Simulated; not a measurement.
**The Cm atom under revPBE: one spin start**

What energy and moment does a lone curium atom take? It is solved at Γ with spin polarisation and no symmetry, from 6 unpaired electrons. The moment is free to change.

Method: DFT revPBE, plane waves (420 eV) with PAW, scalar-relativistic; PAW files made under PBE, frozen cores solved again for the functional.

## 1. Starting point

Periodic box: 14.0 × 14.4 × 14.8 Å.

Coordinates:

```xyz
1
Lattice="14.0000 0.0000 0.0000 0.0000 14.4000 0.0000 0.0000 0.0000 14.8000" Properties=species:S:1:pos:R:3 pbc="T T T"
Cm    7.0000    7.2000    7.4000
```

## 2. From a moment of 6 μB

input.yaml reads:

```yaml
crystal:
  lattice:
    - [14.0, 0.0, 0.0]
    - [0.0, 14.4, 0.0]
    - [0.0, 0.0, 14.8]
  atoms:
    - { symbol: Cm, position: [0.5, 0.5, 0.5], spin: 6.0 }
  symmetry: { detect: false, time_reversal: true }
hamiltonian:
  xc: revpbe
  pseudopotentials:
    kind: paw
    paw:
      Cm: "pseudopotentials/Cm.paw"
basis:
  ecutwfc: 420
  fft_grid_basis: typed
kpoints:
  mp_grid: { grid: [1, 1, 1], shift: [0, 0, 0] }
magnetization:
  spin_polarized: true
scf:
  occupations: { method: fermi_dirac, width: 0.01 }
output:
  write_density: true
  write_potential: true
  elf: true
  volumetric_format: npy
```

Launch:

```console
$ dft run input.yaml --threads 4 --pin off --max-ram 8192MiB --backend cpu --events-out ev --progress --plain --runs-dir out
```

What it wrote (excerpt; [...] marks lines left out):

```text
Warning: where an SCF of this run starts from atoms to list the orders of its open shells, Cm (site 0, from 0) starts with 6.90 μB on its 5f shell, in the place of the 6.00 μB that the deck gives it: an open f shell starts with all that it can hold by Hund's first rule. To start from [...]
Warning: RAYON_NUM_THREADS=4 ignored (pool sized by the plan → 4); use --threads N
[...]
Pseudopotentials: kind: paw
Pseudopotential: Cm, paw, valence charge 18, recommended cutoff 420 eV (normal), <dir>
Functional definition: revPBE
[...]
Crystal: 1 atoms, lattice volume = 2983.680 Å³
Basis set: ecut = 420 eV, 58327 PW (Γ)
Bands: 16, of which v1, the nominal top of the filled ones, is band 9 counted from 1 (8 counted from 0)
Symmetry: 1 space group operations
k-points: 1
[...]
Starting moments: Σ|m| = 6 μB on 1 of 1 site
[...]
SCF iter   1: F=—  HF=-16205.890183 eV  |F-HF|=—  |Δ(HF+E_count)|=         —  Δρ=2.08e-3 (↑2.08e-3 ↓1.78e-3)  dr2=3.92e-1  dr2_m=1.77e-2  M=7.409 μB ∫|m|=7.409 μB  β_m=0.30  ethr=2.16e-3  ⟨swp⟩=1.0  Hψ=397  notcnv=0
[...]
spin=Collinear: Resta preconditioning applied to the charge; magnetization (m = ρ↑ − ρ↓) channel mixes plain (no charge-response kernel on spin).
[...]
SCF iter  20: F=-16206.782123 eV  HF=-16206.782123 eV  |F-HF|=2.81e-8  |Δ(HF+E_count)|=   3.66e-7  Δρ=1.61e-6 (↑4.74e-7 ↓1.61e-6)  dr2=6.52e-8  dr2_m=2.04e-8  M=6.001 μB ∫|m|=6.075 μB  ethr=2.19e-10  ⟨swp⟩=7.0  Hψ=228  notcnv=0
[...]
iteration 20: the least curvature of the free energy that was read at this close is 0.000 (0.039 in the run's own bands): near zero (its residual is 0.004), and the free energy falls along no way that was tried (none was if the reading's last walks met no value under 0.05)
WARN: The output density's exchange-correlation potential varies sharply where the density is thin. Do not read a vacuum level from v_tot or v_xc, or from such a field of the output density. On a cell that repeats whose density bears no net charge and no dipole along the vacuum's axis use [...]
SCF converged after 20 iterations
Magnetization: 6.0013 μB (12.0006 up, 5.9994 down)
Absolute magnetization: 6.0751 μB (∫|ρ↑−ρ↓|, with the PAW one-centre terms)
Spin contamination: 0.0103 ħ² per cell (⟨S²⟩ above its minimum at these occupations)
Per-site moments (μB) at R_I (Å): [(6.0015709247338815, 5.775)]
Free energy (F): -16206.782123 eV
[...]
E sigma→0 (E₀):  -16206.782068 eV
Entropy (-TS):   -0.000110 eV (-0.110 meV/atom)
Fermi energy:    -1.191675 eV
[...]
--- Band table (eV) ---
  k-point 0 ↑: bands = ["-53.3567", "-23.9523", "-23.9523", "-23.9522", "-4.2062", "-4.2061", "-4.2061", "-4.1225", "-4.1224", "-4.1224", "-3.7514", "-3.4035", "-1.1115", "-1.1107", "-0.9792", "-0.9792", "-0.9789", "-0.7135", "-0.7091", "-0.7041"]
[...]
```

Wall time 18 s (4 threads of Arm Neoverse V1, shared host); peak memory 1.7 GiB.

Density in the ac plane at y = 0.500 (fractional), which holds Cm. It is the smooth PAW density of the valence electrons, not physical close to the nuclei.

Values in e/Å³, 12 rows by 12 columns:
```
 0.00  0.00  0.00  0.00  0.00  0.00  0.00  0.00  0.00  0.00  0.00  0.00
 0.00  0.00  0.00  0.00  0.00  0.00  0.00  0.00  0.00  0.00  0.00  0.00
 0.00  0.00  0.00  0.00  0.00  0.00  0.00  0.00  0.00  0.00  0.00  0.00
 0.00  0.00  0.00  0.00  0.00  0.01  0.01  0.01  0.00  0.00  0.00  0.00
 0.00  0.00  0.00  0.00  0.01  0.06  0.32  0.06  0.01  0.00  0.00  0.00
 0.00  0.00  0.00  0.00  0.01  0.44 14.31  0.44  0.01  0.00  0.00  0.00
 0.00  0.00  0.00  0.00  0.01  0.06  0.32  0.06  0.01  0.00  0.00  0.00
 0.00  0.00  0.00  0.00  0.00  0.01  0.01  0.01  0.00  0.00  0.00  0.00
 0.00  0.00  0.00  0.00  0.00  0.00  0.00  0.00  0.00  0.00  0.00  0.00
 0.00  0.00  0.00  0.00  0.00  0.00  0.00  0.00  0.00  0.00  0.00  0.00
 0.00  0.00  0.00  0.00  0.00  0.00  0.00  0.00  0.00  0.00  0.00  0.00
 0.00  0.00  0.00  0.00  0.00  0.00  0.00  0.00  0.00  0.00  0.00  0.00
```
Columns run along a and rows up along c, over one cell in 12 and 12 even steps from the bottom left corner. Atoms in the plane (fractional): Cm at (0.50, 0.50).

Spin density (up less down) in the ac plane at y = 0.500 (fractional), which holds Cm.

Ten even steps from '0' (0.00 e/Å³) to '9' (8.87 e/Å³):
```
0000000000000000000000
0000000000000000000000
0000000000000000000000
0000000000000000000000
0000000000000000000000
0000000000000000000000
0000000000000000000000
0000000000000000000000
0000000000010000000000
0000000000191000000000
0000000000010000000000
0000000000000000000000
0000000000000000000000
0000000000000000000000
0000000000000000000000
0000000000000000000000
0000000000000000000000
0000000000000000000000
0000000000000000000000
0000000000000000000000
```
Columns run along a and rows up along c, over one cell in 22 and 20 even steps from the bottom left corner. Atoms in the plane (fractional): Cm at (0.50, 0.50).

## 3. Summary of results

```
           quantity    value
start 6: end moment  6.00 μB
 gap between levels  0.15 eV
```

In words: Open f shells have many self-consistent states; this one is what the start led to. 
